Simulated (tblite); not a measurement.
# Si2H3Cl3 (SMILES Cl[SiH2][SiH](Cl)Cl): IPEA1-xTB (ddCOSMO ε = 8.93)

Aim: the energy difference between two shapes of Si2H3Cl3 at IPEA1-xTB (ddCOSMO ε = 8.93), from 2 runs. Input form: a Python script.

Program for the calculation: tblite 0.8.0.

8 further runs of the same task are left out: 1 that didn't finish, 7 set aside as unsound or not needed.

### Step 1. The structure to begin with

The species is Si2H3Cl3 (8 atoms), meant as a singlet with charge 0. SMILES: `Cl[SiH2][SiH](Cl)Cl`. The shape is that of a PBE0-D4/def2-TZVP optimisation. This is one conformer, not always the lowest.

Bond lengths: Cl1–Si2 2.052 Å, Si2–Si3 2.341 Å, Si3–Cl4 2.047 Å, Si3–Cl5 2.047 Å, Si2–H6 1.484 Å, Si2–H7 1.484 Å, Si3–H8 1.481 Å. Some angles: Cl1–Si2–Si3 107.6°, Si2–Si3–Cl4 108.6°, Si2–Si3–Cl5 108.6°, Cl4–Si3–Cl5 109.8°, Cl1–Si2–H6 108.9°, Cl1–Si2–H7 108.9°, Si3–Si2–H6 110.7°, Si3–Si2–H7 110.7°, Si2–Si3–H8 114.3°, Cl4–Si3–H8 107.7°.

### Step 2. The polarisability at IPEA1-xTB (ddCOSMO ε = 8.93)

The input, calc.py:

```python
# IPEA1-xTB finite-field polarizability
import json
import numpy as np
from tblite.interface import Calculator
from tblite.library import ffi

symbols = ["Cl", "Si", "Si", "Cl", "Cl", "H", "H", "H"]
numbers = np.array([17, 14, 14, 17, 17, 1, 1, 1])
positions = np.array([  # bohr
    [-3.900017, 0.599610, 2.873329],
    [-0.073510, 0.562571, 2.244806],
    [0.572965, -0.479235, -2.006700],
    [-0.957335, -3.969370, -2.670561],
    [-1.194496, 2.164114, -4.209176],
    [1.105679, -1.349453, 3.922316],
    [0.965839, 3.104442, 2.809456],
    [3.263557, -0.567863, -2.774307],
])

def dipole(field):
    calculator = Calculator("IPEA1-xTB", numbers, positions, charge=0, uhf=0)
    calculator.set("verbosity", 0)
    calculator.set("accuracy", 0.01)
    calculator.add("ddX-solvation", 8.93, "cosmo")
    calculator.add("electric-field", ffi.new("double[3]", list(field)))
    return calculator.singlepoint()

F = 0.002  # field step, atomic units
result = dipole([0.0, 0.0, 0.0])
alpha = np.array([(dipole(F * v).get('dipole') - dipole(-F * v).get('dipole')) / (2 * F) for v in np.eye(3)])
print(f"E = {result.get('energy'):.8f} Eh")
print("polarizability tensor (bohr^3)")
for row in alpha:
    print("".join(f"{v:12.4f}" for v in row))
w = np.linalg.eigvalsh((alpha + alpha.T) / 2)
print("principal values", np.round(w, 3), " isotropic %.3f" % w.mean())
out = {k: np.asarray(result.get(k)).tolist() for k in ("energy", "gradient", "charges", "dipole", "orbital-energies", "orbital-occupations")}
out.update(symbols=symbols, positions=(positions * 0.529177210903).tolist(), alpha=alpha.tolist())
json.dump(out, open("results.json", "w"))
```

Command:

```bash
$ python calc.py
```

The log of the run:

```text
E = -18.86491916 Eh
polarizability tensor (bohr^3)
    131.1487      0.0616      1.0011
      0.0617    132.7260     -2.1338
      1.0033     -2.1371    124.4628
principal values [123.81  131.266 133.261]  isotropic 129.446
```

Run time: 0.6 s. Hardware: 1 thread of Intel Xeon 6975P-C (Granite Rapids), shared host.

### Step 3. The distorted shape, same level

The input, xtb_job.py:

```python
import json
import numpy as np
from tblite.interface import Calculator
from tblite.library import ffi

symbols = ["Cl", "Si", "Si", "Cl", "Cl", "H", "H", "H"]
numbers = np.array([17, 14, 14, 17, 17, 1, 1, 1])
positions = np.array([  # bohr
    [-3.877106, 0.593792, 2.888063],
    [-0.066838, 0.590114, 2.253234],
    [0.604557, -0.428214, -2.032693],
    [-1.049701, -4.000210, -2.727899],
    [-1.179782, 2.148377, -4.212855],
    [1.117639, -1.411544, 3.906370],
    [0.953962, 3.107963, 2.790016],
    [3.268427, -0.546108, -2.805882],
])

def dipole(field):
    tb = Calculator("IPEA1-xTB", numbers, positions, charge=0, uhf=0)
    tb.set("verbosity", 0)
    tb.set("accuracy", 0.01)
    tb.add("ddX-solvation", 8.93, "cosmo")
    tb.add("electric-field", ffi.new("double[3]", list(field)))
    return tb.singlepoint()

F = 0.002  # field step, atomic units
sp = dipole([0.0, 0.0, 0.0])
alpha = np.array([(dipole(F * v).get('dipole') - dipole(-F * v).get('dipole')) / (2 * F) for v in np.eye(3)])
print(f"E = {sp.get('energy'):.8f} Eh")
print("polarizability tensor (bohr^3)")
for row in alpha:
    print("".join(f"{v:12.4f}" for v in row))
w = np.linalg.eigvalsh((alpha + alpha.T) / 2)
print("principal values", np.round(w, 3), " isotropic %.3f" % w.mean())
out = {k: np.asarray(sp.get(k)).tolist() for k in ("energy", "gradient", "charges", "dipole", "orbital-energies", "orbital-occupations")}
out.update(symbols=symbols, positions=(positions * 0.529177210903).tolist(), alpha=alpha.tolist())
json.dump(out, open("results.json", "w"))
```

Command:

```bash
$ python xtb_job.py
```

The log of the run:

```text
E = -18.86110676 Eh
polarizability tensor (bohr^3)
    131.2740      1.4962      1.2323
      1.4961    134.3563     -1.1827
      1.2343     -1.1859    124.6222
principal values [124.195 131.053 135.004]  isotropic 130.084
```

Run time: 0.6 s. Hardware: 1 thread of Intel Xeon 6975P-C (Granite Rapids), shared host.

### Step 4. Summary of results

Level: IPEA1-xTB (ddCOSMO ε = 8.93).

| quantity | value |
| --- | --- |
| first shape: total energy | -18.86492 Eh |
| first shape: dipole moment | 3.71 D |
| first shape: HOMO energy | -11.23 eV |
| first shape: LUMO energy | -6.71 eV |
| first shape: HOMO–LUMO gap | 4.52 eV |
| first shape: largest force on an atom | 1.520 eV/Å |
| first shape: mean static polarisability | 129.4 bohr³ |
| distorted shape: total energy | -18.86111 Eh |
| distorted shape: dipole moment | 4.14 D |
| distorted shape: HOMO energy | -11.22 eV |
| distorted shape: LUMO energy | -6.71 eV |
| distorted shape: HOMO–LUMO gap | 4.51 eV |
| distorted shape: largest force on an atom | 2.096 eV/Å |
| distorted shape: mean static polarisability | 130.1 bohr³ |
| energy change with the atoms displaced | 0.104 eV |

What this shows: With the atoms displaced the energy rises by 0.10 eV (10.0 kJ/mol). The first shape isn't relaxed at this level, so the change isn't measured from a minimum. The largest force (first shape) is 1.52 eV/Å: the shape isn't a stationary point for this species at this level. Mulliken charges (first shape) run from -0.13 on Cl4 to +0.26 on Si3. Mulliken charges (distorted shape) run from -0.17 on Cl4 to +0.27 on Si3.
